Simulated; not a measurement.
# ZrBr: a trial structure relaxed, part 2 of 2

Where does this trial cell of ZrBr go when cell and atoms are let free?

DFT PBE, scalar-relativistic, plane waves, PAW. Earlier steps stand in the parts before.

### 4 Spin check on a coarse mesh

File input.yaml:

```yaml
crystal:
  lattice:
    - [3.3983487183, 0.0, 0.0]
    - [-1.6991743592, 2.943056321, 0.0]
    - [0.0, 0.0, 5.1880122479]
  atoms:
    - { symbol: Zr, position: [0.0, 0.0, 0.5], spin: 1.0 }
    - { symbol: Br, position: [0.0, 0.0, 0.0] }
basis:
  ecutwfc: 420
kpoints:
  mp_grid: { grid: [6, 6, 4] }
hamiltonian:
  xc: pbe
scf:
  occupations: { method: gaussian, width: 0.1 }
  lower_state_search: "off"
output:
  forces: true
  stress: true
  eigenvalues: true
  populations: true
magnetization:
  spin_polarized: true
```

Started as:

```console
> dft run input.yaml --threads 1 --pin off --max-ram 2560MiB --backend cpu --events-out ev --progress --plain --runs-dir out
```

What it wrote (excerpt; [...] marks lines left out):

```text
[...]
SCF converged after 21 iterations
Magnetization: 0.1230 μB (9.5615 up, 9.4385 down)
Absolute magnetization: 0.1264 μB (∫|ρ↑−ρ↓|, with the PAW one-centre terms)
Spin contamination: 0.0001 ħ² per cell (⟨S²⟩ above its minimum at these occupations)
Per-site moments (μB) at R_I (Å): [(0.05274499009898491, 1.070027526129375), (-0.0008721319591790595, 1.070027526129375)]
Free energy (F): -6967.622043 eV
[...]
E sigma→0 (E₀):  -6967.614316 eV
Entropy (-TS):   -0.015453 eV (-7.726 meV/atom)
Fermi energy:    9.232784 eV
[...]
--- Forces (eV/Å), atoms counted from 1 ---
  atom   1  Zr     0.00000000    -0.00000000     0.00000000
  atom   2  Br     0.00000000    -0.00000000     0.00000000
[...]
--- Stress (GPa, compression-positive) ---
        0.197168      -0.000000       0.000000
        0.000000       0.197168       0.000000
        0.000000       0.000000      -0.271781
  P = ⅓ Tr σ = 0.0409 GPa (0.409 kbar)
--- Band table (eV; the first three rows and the last of 42) ---
  k-point 0 ↑: bands = ["-40.1366", "-18.3550", "-17.8718", "-17.8718", "-7.3301", "4.2765", "5.9840", "7.7963", "7.7963", "10.1755", "10.1755", "11.1990", "11.5176", "11.5176"]
[...]
--- Löwdin populations: 2 sites ---
  site symbol       q [e]    m [muB]
     0     Zr     11.8319     0.1179
     1     Br      7.0478    -0.0018
  spilling = 0.006329 (of n_electrons = 19.000000)
```

It took 2.4 s on 1 thread of Intel Xeon 6975P-C (Granite Rapids), shared host; peak memory 0.34 GiB.

Per atom:

```tsv
atom	moment in the atom's sphere (μB)	Löwdin electrons
Zr1	0.05	11.83
Br2	0.00	7.05
```

The same cell is solved with trial moments on Zr. The largest site moment that stays is 0.05 μB and the cell's total 0.12 μB. The workflow keeps spin only above 0.25 μB on a site, so the next run goes without spin.

### 5 Full relaxation

The end of the coarse run is made exact in the group found at a tolerance of 0.06 Å and reduced to its primitive cell.

File input.yaml:

```yaml
crystal:
  lattice:
    - [3.3983487183, 0.0, 0.0]
    - [-1.6991743592, 2.943056321, 0.0]
    - [0.0, 0.0, 5.1880122479]
  atoms:
    - { symbol: Zr, position: [0.0, 0.0, 0.5] }
    - { symbol: Br, position: [0.0, 0.0, 0.0] }
basis:
  ecutwfc: 420
kpoints:
  mp_grid: { grid: [18, 18, 12] }
hamiltonian:
  xc: pbe
scf:
  occupations: { method: gaussian, width: 0.1 }
output:
  forces: true
  stress: true
  eigenvalues: true
  write_density: true
  write_potential: true
  elf: true
  volumetric_format: npy
relax:
  adjacent_minimum: "off"
  f_tol: 0.01
  max_steps: 80
  cell: { stress_tol: 0.05 }
```

Started as:

```console
> dft run input.yaml --threads 1 --pin off --max-ram 2560MiB --backend cpu --events-out ev --progress --plain --runs-dir out
```

What it wrote (excerpt; [...] marks lines left out):

```text
Warning: RAYON_NUM_THREADS=1 ignored (pool sized by the plan → 1); use --threads N
[...]
[... 4 set-up lines as earlier in the session ...]
[...]
Crystal: 2 atoms, lattice volume = 51.888 Å³
Basis set: ecut = 420 eV, 1037 PW (Γ), exchange–correlation on 48×48×72 points (8 copies of the dense FFT grid, shifted against one another)
Bands: 14, of which v1, the nominal top of the filled ones, is band 10 counted from 1 (9 counted from 0)
Symmetry: 24 space group operations
Space group: P6/mmm (ITA 191), of the structure as read, at distance tolerance 3.7e-5 Å
k-points: 259 of 3888
[...]
SCF iter   1: F=—  HF=-6967.618331 eV  |F-HF|=—  |Δ(HF+E_count)|=         —  Δρ=5.15e-3  dr2=1.09e-2  ethr=1.77e-3  ⟨swp⟩=6.0  Hψ=20111  notcnv=0
[...]
  atom   2  Br    -0.00000000     0.00000000     0.00000000
[...]
--- Stress (GPa, compression-positive) ---
       -0.021688       0.000000      -0.000000
       -0.000000      -0.021688      -0.000000
       -0.000000      -0.000000       0.040627
  P = ⅓ Tr σ = -0.0009 GPa (-0.009 kbar)
--- Band table (eV; the first three rows and the last of 259) ---
  k-point 0: bands = ["-40.2098", "-18.4390", "-17.9412", "-17.9412", "-7.4308", "4.2023", "5.9883", "7.6285", "7.6285", "10.1436", "10.1436", "11.1524", "11.4194", "11.4194"]
[...]
--- Relaxed structure (3 steps of the walk, 2 accepted, 1 SCFs on fresh bases) ---
  F+E_penalty+E_count = -6967.61840097 eV   max|allowed force component| = 9.530e-30 eV/Å   (the final SCF, on the basis selected at the relaxed cell)
  cell:  # Å, volume = 52.2396 Å³
    - [3.4132255162038447, 2.8993881246374953e-11, 0.0]
    - [-1.7066127581270316, 2.9559400058632868, 0.0]
    - [0.0, 0.0, 5.177732546239164]
  atoms:
    - { symbol: Zr, position: [-8.64878191586579e-50, -3.874814088637798e-50, 0.5] }
    - { symbol: Br, position: [8.64878191586579e-50, 3.874814088637798e-50, 0.0] }
```

Wall time 22 s (1 thread of Intel Xeon 6975P-C (Granite Rapids), shared host); peak memory 0.51 GiB.

The steps of the relaxation:

| step | energy from step 1 (eV/cell) | largest force component (eV/Å) | pressure (GPa) | volume (Å³) |
| --- | --- | --- | --- | --- |
| 1 | 0.0000 | 0.0000 | 0.17 | 51.89 |
| 2 | 0.0032 | 0.0000 | -0.61 | 53.14 |
| 3 | -0.0010 | 0.0000 | 0.00 | 52.24 |
| 4 | -0.0010 | 0.0000 | 0.00 | 52.24 |

Step 1 is the start. Step 4 repeats the geometry before it on a plane-wave basis chosen anew for that cell, so its energy need not be comparable with the rows above. Step 2 was tried and not accepted.

|  | before | after | change |
| --- | --- | --- | --- |
| a (Å) | 3.398 | 3.413 | +0.4 % |
| b (Å) | 3.398 | 3.413 | +0.4 % |
| c (Å) | 5.188 | 5.178 | -0.2 % |
| volume (Å³/atom) | 25.94 | 26.12 | +0.7 % |
| shortest distance (Å) | 2.594 | 2.589 | -0.2 % |
| space group (0.01 Å) | P6/mmm | P6/mmm | same |

The run keeps the 24 symmetry operations of the start, so it could not have lowered the symmetry.

Density in a lattice plane of the grid's cell (edges 3.41 and 5.18 Å, at 0.000 of the third edge), which holds Zr and Br.

Ten even steps from ' ' (0.06 e/Å³) to '@' (3.94 e/Å³):
```
  ..::::..              ..::::..
::::::::..              ..::::::
::::::..                  ..::::
......                      ....
                                
....                          ..
==--::..                  ..::--
@@%%**--..              ..--**%%
@@@@@@++::              ::++@@@@
**%%@@**--..          ..--**@@%%
@@@@@@++::              ::++@@@@
@@%%**--..              ..--**%%
==--::..                  ..::--
....                          ..
                                
......                      ....
::::::..                  ..::::
::::::::..              ..::::::
  ..::::..              ..::::..
    ::::::..          ..::::::  
```
Columns run along the first of these edges and rows up along the second, over one cell in 16 and 20 even steps from the bottom left corner. Atoms in the plane (fractional): Zr at (1.00, 0.50), Br at (0.00, 0.00).

ELF in the same plane.

Values, 12 rows by 8 columns:
```
0.19 0.64 0.86 0.49 0.06 0.49 0.86 0.64
0.83 0.83 0.71 0.30 0.07 0.30 0.71 0.83
0.34 0.31 0.24 0.14 0.12 0.14 0.24 0.31
0.59 0.41 0.12 0.13 0.26 0.13 0.12 0.41
0.70 0.79 0.45 0.18 0.36 0.18 0.45 0.79
0.00 0.65 0.63 0.22 0.39 0.22 0.63 0.65
0.70 0.79 0.45 0.18 0.36 0.18 0.45 0.79
0.59 0.41 0.12 0.13 0.26 0.13 0.12 0.41
0.34 0.31 0.24 0.14 0.12 0.14 0.24 0.31
0.83 0.83 0.71 0.30 0.07 0.30 0.71 0.83
0.19 0.64 0.86 0.49 0.06 0.49 0.86 0.64
0.01 0.23 0.87 0.55 0.06 0.55 0.87 0.23
```
Columns run along the first of these edges and rows up along the second, over one cell in 8 and 12 even steps from the bottom left corner. Atoms in the plane (fractional): Zr at (1.00, 0.50), Br at (0.00, 0.00).

Both are smooth fields of the valence electrons: close to the nuclei they are not physical.

Outside the cores ELF peaks at 0.88 in the shell around Br, 0.9 Å from Br; 0.70 between the atoms, 2.0 Å from Zr.

### 6 Summary of results

The summary covers parts 1 to 2. Changes of volume or cell count from the first structure of part 1.

| quantity | value |
| --- | --- |
| symmetry at the end (tolerance 0.05 Å) | space group P6/mmm (No. 191) |
| conventional cell | a = 3.413 Å, b = 3.413 Å, c = 5.178 Å, α = 90.00°, β = 90.00°, γ = 120.00° |
| volume | 26.12 Å³/atom |
| energy over the elements | -0.30 eV/atom |
| gap on the mesh | none (metal) |

**Reading.** The symmetry goes from space group P6mm (No. 183) to space group P6/mmm (No. 191), and the volume per atom shrinks by 12.7 % from the first guess. A negative formation energy is needed for stability but isn't enough; other structures and compounds were not set against it here. No finished test with a distortion of lower symmetry is shown, so the end may be a saddle point. Some metallic runs here have no spin polarisation while others do, so their energies compare only roughly. Other magnetic orders were not searched.
